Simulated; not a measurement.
# TlTe3P: one candidate structure, part 2 of 3

Aim: relax TlTe3P from this start, hexagonal perovskite (2H) type (P6_3/mmc, No. 194), and see where it ends.

DFT PBE, scalar-relativistic, plane waves, PAW.

## Step 3: Coarse relaxation (candidate A)

Input file input.yaml:

```yaml
crystal:
  lattice:
    - [7.3578950462, 0.0, 0.0]
    - [-3.6789475231, 6.3721240284, 0.0]
    - [0.0, 0.0, 6.2862300484]
  atoms:
    - { symbol: Tl, position: [0.3333333333, 0.6666666667, 0.75] }
    - { symbol: Tl, position: [0.6666666667, 0.3333333333, 0.25] }
    - { symbol: Te, position: [0.146, 0.2919999999, 0.25] }
    - { symbol: Te, position: [0.854, 0.146, 0.75] }
    - { symbol: Te, position: [0.854, 0.7080000001, 0.75] }
    - { symbol: Te, position: [0.146, 0.854, 0.25] }
    - { symbol: Te, position: [0.7080000001, 0.854, 0.25] }
    - { symbol: Te, position: [0.2919999999, 0.146, 0.75] }
    - { symbol: P, position: [0.0, 0.0, 0.5] }
    - { symbol: P, position: [0.0, 0.0, 0.0] }
basis:
  ecutwfc: 420
kpoints:
  mp_grid: { grid: [3, 3, 4] }
hamiltonian:
  xc: pbe
scf:
  occupations: { method: gaussian, width: 0.1 }
  lower_state_search: "off"
output:
  forces: true
  stress: true
  eigenvalues: true
relax:
  adjacent_minimum: "off"
  f_tol: 0.04
  max_steps: 70
  cell: { stress_tol: 0.4 }
```

The run is started by

```
$ dft run input.yaml --threads 1 --pin off --max-ram 2560MiB --backend cpu --events-out ev --progress --plain --runs-dir out
```

The program printed:

```text
Warning: RAYON_NUM_THREADS=1 ignored (pool sized by the plan → 1); use --threads N
Engine: dft, x86_64-unknown-linux-gnu
Pseudopotentials: kind: paw
Pseudopotential: Tl, paw, valence charge 13, recommended cutoff 420 eV (normal), Tl.paw
Pseudopotential: Te, paw, valence charge 16, recommended cutoff 420 eV (normal), Te.paw
Pseudopotential: P, paw, valence charge 5, recommended cutoff 420 eV (normal), P.paw
Functional definition: PBE
  parameter kappa = 0.804
  parameter beta = 0.06672455060314922
  exchange = pbe_x(kappa = kappa, mu = beta*pi^2/3)
  correlation = pbe_c(beta = beta)
Crystal: 10 atoms, lattice volume = 294.733 Å³
Basis set: ecut = 420 eV, 5793 PW (Γ), exchange–correlation on 100×100×90 points (8 copies of the dense FFT grid, shifted against one another)
Bands: 80, of which v1, the nominal top of the filled ones, is band 66 counted from 1 (65 counted from 0)
Symmetry: 24 space group operations
Space group: P63/mmc (ITA 194), of the structure as read, at distance tolerance 6.7e-5 Å
k-points: 9 of 36
Non-local potential: Tl, projectors of the file, l = 0: 2, l = 1: 2, l = 2: 2, l = 3: 1
Non-local potential: Te, projectors of the file, l = 0: 2, l = 1: 2, l = 2: 2, l = 3: 2
Non-local potential: P, projectors of the file, l = 0: 2, l = 1: 2, l = 2: 2
PAW form: soft (Blöchl's): semilocal exchange-correlation on the pseudo side does not see the compensation charge
PAW one-centre angular grid: Tl, 590 points (default); XC on 64 Gauss nodes
PAW one-centre angular grid: Te, 590 points (default); XC on 64 Gauss nodes
PAW one-centre angular grid: P, 110 points (default); XC on 64 Gauss nodes
Initial density: superposition of atomic densities (neutral atoms: chi_scale 0, normalization atom), corrected by the library's trained network
Initial wavefunctions: pseudopotential atomic-orbital guess
Functional: x = pbe(κ = 0.804, μ = 0.2195149727645171), c = pbe(β = 0.06672455060314922)
SCF iter   1: F=—  HF=-66274.983610 eV  |F-HF|=—  |Δ(HF+E_count)|=         —  Δρ=4.08e-3  dr2=8.76e-2  ethr=1.77e-3  ⟨swp⟩=7.4  Hψ=3039  notcnv=0  defer=5
preconditioner: auto → Resta (q_TF=auto, 2.386 Å⁻¹)  ε∞=4.2  [insulator: Δε(μ)=0.162 eV  Ē_g=10.325 eV  σ=0.100 eV  W_gap=0.74  n_scr=70 (ndim 8)  ℏωp=18.4 eV  f_vac=0.019  D(μ)=1.20/eV (n_scr^D=0)  ε∞_Penn≈4.2]
SCF iter   2: F=—  HF=-66274.965452 eV  |F-HF|=—  |Δ(HF+E_count)|=   1.82e-2  Δρ=2.16e-3  dr2=1.93e-2  ethr=6.64e-5  ⟨swp⟩=2.0  Hψ=979  notcnv=0  defer=11
SCF iter   3: F=—  HF=-66274.963296 eV  |F-HF|=—  |Δ(HF+E_count)|=   2.16e-3  Δρ=6.43e-4  dr2=3.08e-3  ethr=1.46e-5  ⟨swp⟩=2.0  Hψ=980  notcnv=0  defer=11
SCF iter   4: F=—  HF=-66274.963139 eV  |F-HF|=—  |Δ(HF+E_count)|=   1.56e-4  Δρ=2.08e-4  dr2=2.02e-4  ethr=2.33e-6  ⟨swp⟩=2.0  Hψ=818  notcnv=0  defer=11
SCF iter   5: F=—  HF=-66274.963289 eV  |F-HF|=—  |Δ(HF+E_count)|=   1.49e-4  Δρ=6.47e-5  dr2=1.71e-5  ethr=1.53e-7  ⟨swp⟩=2.3  Hψ=1144  notcnv=0  defer=11
SCF iter   6: F=—  HF=-66274.963258 eV  |F-HF|=—  |Δ(HF+E_count)|=   3.12e-5  Δρ=1.66e-5  dr2=1.54e-6  ethr=1.30e-8  ⟨swp⟩=3.0  Hψ=1430  notcnv=0  defer=11
SCF iter   7: F=—  HF=-66274.963258 eV  |F-HF|=—  |Δ(HF+E_count)|=   5.08e-7  Δρ=6.07e-6  dr2=1.49e-7  ethr=1.17e-9  ⟨swp⟩=2.3  Hψ=1321  notcnv=0  defer=11
SCF iter   8: F=-66274.963258 eV  HF=-66274.963258 eV  |F-HF|=3.55e-9  |Δ(HF+E_count)|=   1.35e-7  Δρ=1.26e-6  dr2=9.70e-9  ethr=7.58e-11  ⟨swp⟩=11.1  Hψ=3259  notcnv=0
SCF 1 converged in 8 iterations: F = -66274.963258 eV  dr2 = 9.70e-9
relax step   1: F+E_penalty+E_count = -66274.96325818 eV  Δ(F+E_penalty+E_count) = +0.000e0 eV  max|allowed force component| = 4.493e0 eV/Å  Δτ_max = 0.0000 Å  P = +11.973 GPa  Ω = 294.733 Å³  (8 SCF iters, dr2 threshold 1.00e-7 eV, accepted)
Crystal: 10 atoms, lattice volume = 308.314 Å³
Basis set: ecut = 420 eV, 6069 PW (Γ), exchange–correlation on 100×100×90 points (8 copies of the dense FFT grid, shifted against one another)
Initial density: handed on by an earlier stage of this run
Initial wavefunctions: those handed on with the density
iter 1 solved again at ethr=1.68e-4 eV; its pass at ethr=3.10e-3 eV (dr2=2.22e-1 eV) is discarded
SCF iter   1: F=—  HF=-66278.208941 eV  |F-HF|=—  |Δ(HF+E_count)|=         —  Δρ=8.52e-3  dr2=2.19e-1  ethr=1.68e-4  ⟨swp⟩=2.2  Hψ=3696  notcnv=0
preconditioner: auto → Kerker (q_TF=auto, 2.369 Å⁻¹)  [metal: Δε(μ)=0.033 eV  Ē_g=9.779 eV  σ=0.100 eV  W_gap=0.18  n_scr=70 (ndim 8)  ℏωp=17.9 eV  f_vac=0.005  D(μ)=5.76/eV (n_scr^D=26)]
SCF iter   2: F=—  HF=-66278.180241 eV  |F-HF|=—  |Δ(HF+E_count)|=   2.87e-2  Δρ=4.70e-3  dr2=5.97e-2  ethr=1.66e-4  ⟨swp⟩=1.3  Hψ=730  notcnv=0
preconditioner: auto → Resta (q_TF=auto, 2.369 Å⁻¹)  ε∞=4.4  [insulator: Δε(μ)=0.175 eV  Ē_g=9.768 eV  σ=0.100 eV  W_gap=0.50  n_scr=70 (ndim 8)  ℏωp=17.9 eV  f_vac=0.005  D(μ)=6.00/eV (n_scr^D=26)  ε∞_Penn≈4.4]
SCF iter   3: F=—  HF=-66278.176101 eV  |F-HF|=—  |Δ(HF+E_count)|=   4.14e-3  Δρ=7.70e-4  dr2=1.81e-3  ethr=4.52e-5  ⟨swp⟩=2.1  Hψ=1032  notcnv=0
SCF iter   4: F=—  HF=-66278.176304 eV  |F-HF|=—  |Δ(HF+E_count)|=   2.03e-4  Δρ=1.27e-4  dr2=6.23e-5  ethr=1.37e-6  ⟨swp⟩=2.0  Hψ=923  notcnv=0
SCF iter   5: F=—  HF=-66278.176309 eV  |F-HF|=—  |Δ(HF+E_count)|=   5.78e-6  Δρ=3.86e-5  dr2=4.51e-6  ethr=4.72e-8  ⟨swp⟩=2.2  Hψ=1321  notcnv=0
SCF iter   6: F=-66278.176310 eV  HF=-66278.176310 eV  |F-HF|=7.30e-8  |Δ(HF+E_count)|=   4.28e-7  Δρ=1.05e-5  dr2=5.34e-7  ethr=7.58e-10  ⟨swp⟩=8.3  Hψ=3226  notcnv=0
SCF 2 converged in 6 iterations: F = -66278.176310 eV  dr2 = 5.34e-7
relax step   2: F+E_penalty+E_count = -66278.17630971 eV  Δ(F+E_penalty+E_count) = -3.213e0 eV  max|allowed force component| = 7.598e-1 eV/Å  Δτ_max = 0.1949 Å  P = +1.537 GPa  Ω = 308.314 Å³  energy of the carried Pulay correction = -2.511e-3 eV  (6 SCF iters, dr2 threshold 1.00e-6 eV, accepted)
Crystal: 10 atoms, lattice volume = 306.160 Å³
Basis set: ecut = 420 eV, 5997 PW (Γ), exchange–correlation on 100×100×90 points (8 copies of the dense FFT grid, shifted against one another)
iter 1 solved again at ethr=1.44e-5 eV; its pass at ethr=3.10e-3 eV (dr2=1.90e-2 eV) is discarded
SCF iter   1: F=—  HF=-66278.515355 eV  |F-HF|=—  |Δ(HF+E_count)|=         —  Δρ=2.32e-3  dr2=1.84e-2  ethr=1.44e-5  ⟨swp⟩=2.1  Hψ=3623  notcnv=0
preconditioner: auto → Kerker (q_TF=auto, 2.371 Å⁻¹)  [metal: Δε(μ)=0.010 eV  Ē_g=9.692 eV  σ=0.100 eV  W_gap=0.06  n_scr=70 (ndim 8)  ℏωp=18.0 eV  f_vac=0.003  D(μ)=8.72/eV (n_scr^D=70)]
SCF iter   2: F=—  HF=-66278.513365 eV  |F-HF|=—  |Δ(HF+E_count)|=   1.99e-3  Δρ=1.39e-3  dr2=7.41e-3  ethr=1.39e-5  ⟨swp⟩=1.0  Hψ=720  notcnv=0
SCF iter   3: F=—  HF=-66278.512397 eV  |F-HF|=—  |Δ(HF+E_count)|=   9.68e-4  Δρ=2.15e-4  dr2=2.42e-4  ethr=5.62e-6  ⟨swp⟩=2.0  Hψ=1006  notcnv=0
SCF iter   4: F=—  HF=-66278.512337 eV  |F-HF|=—  |Δ(HF+E_count)|=   5.99e-5  Δρ=9.47e-5  dr2=4.64e-5  ethr=1.84e-7  ⟨swp⟩=2.2  Hψ=1324  notcnv=0
SCF iter   5: F=—  HF=-66278.512322 eV  |F-HF|=—  |Δ(HF+E_count)|=   1.43e-5  Δρ=2.95e-5  dr2=6.60e-6  ethr=3.52e-8  ⟨swp⟩=2.0  Hψ=1318  notcnv=0
SCF iter   6: F=-66278.512321 eV  HF=-66278.512321 eV  |F-HF|=1.39e-7  |Δ(HF+E_count)|=   1.13e-6  Δρ=1.01e-5  dr2=5.69e-7  ethr=7.58e-10  ⟨swp⟩=9.2  Hψ=3236  notcnv=0
SCF 3 converged in 6 iterations: F = -66278.512321 eV  dr2 = 5.69e-7
relax step   3: F+E_penalty+E_count = -66278.51232107 eV  Δ(F+E_penalty+E_count) = -3.360e-1 eV  max|allowed force component| = 4.488e-1 eV/Å  Δτ_max = 0.0641 Å  P = +0.358 GPa  Ω = 306.160 Å³  energy of the carried Pulay correction = -2.120e-3 eV  (6 SCF iters, dr2 threshold 1.00e-6 eV, accepted)
[... 11 lines left out ...]
relax step   4: F+E_penalty+E_count = -66278.59462000 eV  Δ(F+E_penalty+E_count) = -8.230e-2 eV  max|allowed force component| = 2.359e-1 eV/Å  Δτ_max = 0.1291 Å  P = +1.227 GPa  Ω = 288.343 Å³  energy of the carried Pulay correction = +1.222e-3 eV  (6 SCF iters, dr2 threshold 1.00e-6 eV, accepted)
[... 11 lines left out ...]
relax step   5: F+E_penalty+E_count = -66278.66000926 eV  Δ(F+E_penalty+E_count) = -6.539e-2 eV  max|allowed force component| = 7.370e-2 eV/Å  Δτ_max = 0.0594 Å  P = -0.035 GPa  Ω = 300.480 Å³  energy of the carried Pulay correction = -1.077e-3 eV  (6 SCF iters, dr2 threshold 1.00e-6 eV, accepted)
[... 9 lines left out ...]
relax step   6: F+E_penalty+E_count = -66278.66579348 eV  Δ(F+E_penalty+E_count) = -5.784e-3 eV  max|allowed force component| = 9.985e-3 eV/Å  Δτ_max = 0.0130 Å  P = +0.042 GPa  Ω = 299.072 Å³  energy of the carried Pulay correction = -8.148e-4 eV  (5 SCF iters, dr2 threshold 3.39e-7 eV, accepted)
Initial wavefunctions: pseudopotential atomic-orbital guess (no wavefunctions were taken with the density)
iter 1 solved again at ethr=5.35e-7 eV; its pass at ethr=3.10e-3 eV (dr2=7.06e-4 eV) is discarded
SCF iter   1: F=—  HF=-66278.665120 eV  |F-HF|=—  |Δ(HF+E_count)|=         —  Δρ=2.27e-4  dr2=4.79e-6  ethr=5.35e-7  ⟨swp⟩=3.9  Hψ=4721  notcnv=0
preconditioner: auto → Kerker (q_TF=auto, 2.381 Å⁻¹)  [metal: Δε(μ)=0.073 eV  Ē_g=9.657 eV  σ=0.100 eV  W_gap=0.37  n_scr=70 (ndim 8)  ℏωp=18.2 eV  f_vac=0.001  D(μ)=8.83/eV (n_scr^D=70)]
SCF iter   2: F=—  HF=-66278.666449 eV  |F-HF|=—  |Δ(HF+E_count)|=   1.33e-3  Δρ=1.16e-4  dr2=1.25e-6  ethr=3.63e-9  ⟨swp⟩=2.9  Hψ=1218  notcnv=0
SCF iter   3: F=—  HF=-66278.666924 eV  |F-HF|=—  |Δ(HF+E_count)|=   4.75e-4  Δρ=4.01e-6  dr2=1.75e-8  ethr=9.44e-10  ⟨swp⟩=2.0  Hψ=1048  notcnv=0
SCF iter   4: F=-66278.666925 eV  HF=-66278.666925 eV  |F-HF|=1.50e-8  |Δ(HF+E_count)|=   3.58e-7  Δρ=1.09e-6  dr2=4.54e-9  ethr=4.85e-12  ⟨swp⟩=8.2  Hψ=3483  notcnv=0
SCF 7 converged in 4 iterations: F = -66278.666925 eV  dr2 = 4.54e-9
relax step   7: F+E_penalty+E_count = -66278.66692467 eV  Δ(F+E_penalty+E_count) = -1.131e-3 eV  max|allowed force component| = 9.841e-3 eV/Å  Δτ_max = 0.0000 Å  P = +0.041 GPa  Ω = 299.072 Å³  stress off target by 7.96e-2 GPa  SCF on the basis re-selected at this cell (its energy is not comparable with the rows above)  (4 SCF iters)
basis re-selected at this cell: Δ(F+E_penalty+E_count) = -1.131e-3 eV, ΔP = -0.001 GPa vs the last step (what re-selecting the basis moved, of the pressure what is left beyond the Pulay correction that the steps carried, after the strain that the cell walked since its last selection, with what the two solves' SCF thresholds leave and, on support functions, any second-order correction that the steps lacked; it is no measure of the basis error at this ecutwfc). This SCF's stress stands 7.96e-2 GPa from its target on what of the cell is left free (relax.cell.stress_tol is 4.00e-1 GPa) and its largest allowed force component is 9.84e-3 eV/Å (relax.f_tol is 4.00e-2 eV/Å): within both
SCF converged after 4 iterations
Free energy (F): -66278.666925 eV
Harris-Foulkes:  -66278.666925 eV  (|F-HF|=1.50e-8)
Internal energy: -66278.622763 eV  (E = F + TS)
E sigma→0 (E₀):  -66278.644844 eV
Entropy (-TS):   -0.044161 eV (-4.416 meV/atom)
Fermi energy:    8.615021 eV
--- Per-component energies (eV) ---
  E_band       = -1561.023819
  E_kinetic    = 1883.236095
  E_local      = -9587.039331  (includes V_loc(G=0)·N_el)
  E_nonlocal   = -1160.150893
  E_hartree    = 5582.668419
  E_xc         = -1327.634504
  E_vxc        = -1026.891094  (∫ρ·V_xc dr)
  E_paw        = -49437.739323  (= ΣΔE_a)
  E_vpaw       = -2835.510799  (= ΣTr[D̂ρ^β])
  E_aug_tail   = -0.000949  (compensation charges beyond the density's cutoff)
  E_ewald      = -12231.962278
  E_smearing   = -0.044161  (= −TS)
  E_closure    = -0.000000  (closes the sum)
  Σ components = -66278.666925   (vs F -66278.666925, Δ=0.00e0)
--- Forces (eV/Å), atoms counted from 1 ---
  atom   1  Tl    -0.00000000    -0.00000000    -0.00000000
  atom   2  Tl     0.00000000     0.00000000     0.00000000
  atom   3  Te     0.00000000     0.00984125    -0.00000000
  atom   4  Te    -0.00852278     0.00492063    -0.00000000
  atom   5  Te    -0.00000000    -0.00984125     0.00000000
  atom   6  Te     0.00852278    -0.00492063     0.00000000
  atom   7  Te    -0.00852278    -0.00492063     0.00000000
  atom   8  Te     0.00852278     0.00492063    -0.00000000
  atom   9  P     -0.00000000    -0.00000000     0.00000000
  atom  10  P      0.00000000    -0.00000000     0.00000000
  max |Σ_I F_I| component: 3.47e-18 eV/Å
--- Stress (GPa, compression-positive) ---
        0.079556       0.000000      -0.000000
        0.000000       0.079556      -0.000000
       -0.000000      -0.000000      -0.034935
  P = ⅓ Tr σ = 0.0414 GPa (0.414 kbar)
--- Band table (eV; the first three rows and the last of 9) ---
  k-point 0: bands = ["-28.2046", "-28.2029", "-28.1902", "-28.1902", "-28.1896", "-28.1896", "-28.1866", "-28.1829", "-28.1800", "-28.1800", "-28.1784", "-28.1784", "-28.1401", "-28.1401", "-28.1401", "-28.1401", "-28.1251", "-28.1248", "-28.0706", "-28.0706", "-28.0696", "-28.0685", "-28.0685", "-28.0676", "-28.0671", "-28.0656", "-28.0648", "-28.0648", "-28.0645", "-28.0645", "-5.2143", "-3.0868", "-2.5849", "-2.5849", "-2.3995", "-2.3995", "-2.3950", "-2.3812", "-2.3812", "-2.3712", "-2.3712", "-2.2474", "-1.9810", "-1.9810", "-1.9181", "-1.4583", "-1.4583", "-0.6383", "2.3380", "3.5152", "3.9868", "4.1801", "4.1801", "4.6908", "4.6908", "4.8435", "4.8435", "5.9632", "6.5384", "7.4992", "7.5904", "7.5904", "7.6298", "7.6298", "8.4740", "9.0226", "9.0226", "9.1744", "9.5718", "10.7942", "11.2136", "11.2136", "12.1433", "12.1433", "12.7406", "12.8725", "12.9198", "13.2045", "13.2045", "13.8069"]
  k-point 1: bands = ["-28.2044", "-28.2032", "-28.1901", "-28.1901", "-28.1897", "-28.1897", "-28.1860", "-28.1834", "-28.1798", "-28.1798", "-28.1786", "-28.1786", "-28.1401", "-28.1401", "-28.1401", "-28.1401", "-28.1250", "-28.1248", "-28.0704", "-28.0704", "-28.0691", "-28.0689", "-28.0689", "-28.0676", "-28.0672", "-28.0662", "-28.0647", "-28.0647", "-28.0645", "-28.0645", "-5.0321", "-3.6934", "-2.5562", "-2.5562", "-2.4325", "-2.4325", "-2.3944", "-2.3922", "-2.3738", "-2.3738", "-2.3624", "-2.3624", "-1.9194", "-1.9194", "-1.5456", "-1.5456", "-1.1849", "-0.6024", "2.6194", "3.2688", "3.6379", "3.9107", "3.9107", "4.4133", "4.4133", "5.4117", "5.6521", "5.6521", "6.7835", "7.5622", "7.5622", "7.7837", "7.7837", "7.8265", "8.6066", "8.6796", "8.6796", "9.3740", "10.0208", "10.2990", "11.4043", "11.4043", "11.6792", "11.6792", "11.7103", "12.9901", "13.4211", "13.4211", "13.6925", "13.6925"]
  k-point 2: bands = ["-28.2038", "-28.2038", "-28.1899", "-28.1899", "-28.1899", "-28.1899", "-28.1847", "-28.1847", "-28.1792", "-28.1792", "-28.1792", "-28.1792", "-28.1401", "-28.1401", "-28.1401", "-28.1401", "-28.1249", "-28.1249", "-28.0698", "-28.0698", "-28.0698", "-28.0698", "-28.0676", "-28.0676", "-28.0674", "-28.0674", "-28.0645", "-28.0645", "-28.0645", "-28.0645", "-4.5005", "-4.5005", "-2.4941", "-2.4941", "-2.4941", "-2.4941", "-2.3984", "-2.3984", "-2.3628", "-2.3628", "-2.3628", "-2.3628", "-1.7453", "-1.7453", "-1.7453", "-1.7453", "-0.6505", "-0.6505", "3.1400", "3.1400", "3.7707", "3.7707", "3.9895", "3.9895", "3.9895", "3.9895", "6.9154", "6.9154", "6.9154", "6.9154", "8.0512", "8.0512", "8.0849", "8.0849", "8.0849", "8.0849", "8.9592", "8.9592", "9.8973", "9.8973", "11.5571", "11.5571", "11.5571", "11.5571", "11.9215", "11.9215", "13.7843", "13.7843", "13.7843", "13.7843"]
  k-point 8: bands = ["-28.1989", "-28.1989", "-28.1944", "-28.1944", "-28.1893", "-28.1893", "-28.1825", "-28.1825", "-28.1813", "-28.1813", "-28.1792", "-28.1792", "-28.1407", "-28.1407", "-28.1357", "-28.1357", "-28.1297", "-28.1297", "-28.0699", "-28.0699", "-28.0690", "-28.0690", "-28.0685", "-28.0685", "-28.0662", "-28.0662", "-28.0655", "-28.0655", "-28.0644", "-28.0644", "-4.2916", "-4.2916", "-2.7283", "-2.7283", "-2.4533", "-2.4533", "-2.3894", "-2.3894", "-2.3748", "-2.3748", "-2.3395", "-2.3395", "-2.3112", "-2.3112", "-1.9110", "-1.9110", "0.1990", "0.1990", "2.6599", "2.6599", "3.8357", "3.8357", "4.3994", "4.3994", "5.1046", "5.1046", "6.3196", "6.3196", "7.0979", "7.0979", "7.4684", "7.4684", "7.7697", "7.7697", "7.8553", "7.8553", "8.4317", "8.4317", "10.3106", "10.3106", "11.1259", "11.1259", "11.2099", "11.2099", "11.9192", "11.9192", "12.5524", "12.5524", "13.0307", "13.0307"]
--- Relaxed structure (6 steps of the walk, 6 accepted, 1 SCFs on fresh bases) ---
  F+E_penalty+E_count = -66278.66692467 eV   max|allowed force component| = 9.841e-3 eV/Å   (the final SCF, on the basis selected at the relaxed cell)
  cell:  # Å, volume = 299.0721 Å³
    - [7.193012155069771, 1.0803518944235876e-32, 9.93706572220334e-34]
    - [-3.5965060775348854, 6.229331256020673, 4.6418216676665064e-18]
    - [8.48974886751705e-34, 4.579251552005912e-18, 6.6745754116641205]
  atoms:
    - { symbol: Tl, position: [0.3333333333333333, 0.6666666666666667, 0.7500000000000001] }
    - { symbol: Tl, position: [0.6666666666666667, 0.3333333333333333, 0.25] }
    - { symbol: Te, position: [0.17281919410205682, 0.34563838820411374, 0.25] }
    - { symbol: Te, position: [0.8271808058979432, 0.17281919410205684, 0.7500000000000001] }
    - { symbol: Te, position: [0.8271808058979431, 0.6543616117958863, 0.7500000000000001] }
    - { symbol: Te, position: [0.17281919410205682, 0.8271808058979431, 0.25] }
    - { symbol: Te, position: [0.6543616117958861, 0.8271808058979431, 0.25] }
    - { symbol: Te, position: [0.34563838820411374, 0.17281919410205682, 0.7500000000000001] }
    - { symbol: P, position: [3.266835613833265e-19, 6.533671227666541e-19, 0.5] }
    - { symbol: P, position: [3.2668356138332723e-19, 6.533671227666545e-19, -5.004089178430781e-35] }
```

Wall time 2 min (1 thread of Intel Xeon at 2.70GHz, shared host); peak memory 0.63 GiB.

Relaxation path:

| step | energy from step 1 (eV/cell) | largest force component (eV/Å) | pressure (GPa) | volume (Å³) |
| --- | --- | --- | --- | --- |
| 1 | 0.0000 | 4.4933 | 11.97 | 294.73 |
| 2 | -3.2131 | 0.7598 | 1.54 | 308.31 |
| 3 | -3.5491 | 0.4488 | 0.36 | 306.16 |
| 4 | -3.6314 | 0.2359 | 1.23 | 288.34 |
| 5 | -3.6968 | 0.0737 | -0.03 | 300.48 |
| 6 | -3.7025 | 0.0100 | 0.04 | 299.07 |
| 7 | -3.7037 | 0.0098 | 0.04 | 299.07 |

Step 1 is the start. Step 7 repeats the geometry before it on a plane-wave basis chosen anew for that cell, so its energy need not be comparable with the rows above.

|  | before | after | change |
| --- | --- | --- | --- |
| a (Å) | 7.358 | 7.193 | -2.2 % |
| b (Å) | 7.358 | 7.193 | -2.2 % |
| c (Å) | 6.286 | 6.675 | +6.2 % |
| volume (Å³/atom) | 29.47 | 29.91 | +1.5 % |
| shortest distance (Å) | 2.436 | 2.724 | +11.8 % |
| space group (0.01 Å) | P6_3/mmc | P6_3/mmc | same |

Forces and stress were held to the start's 24 operations: a distortion of lower symmetry was not tested.

(Part 2 of 3 ends here.)
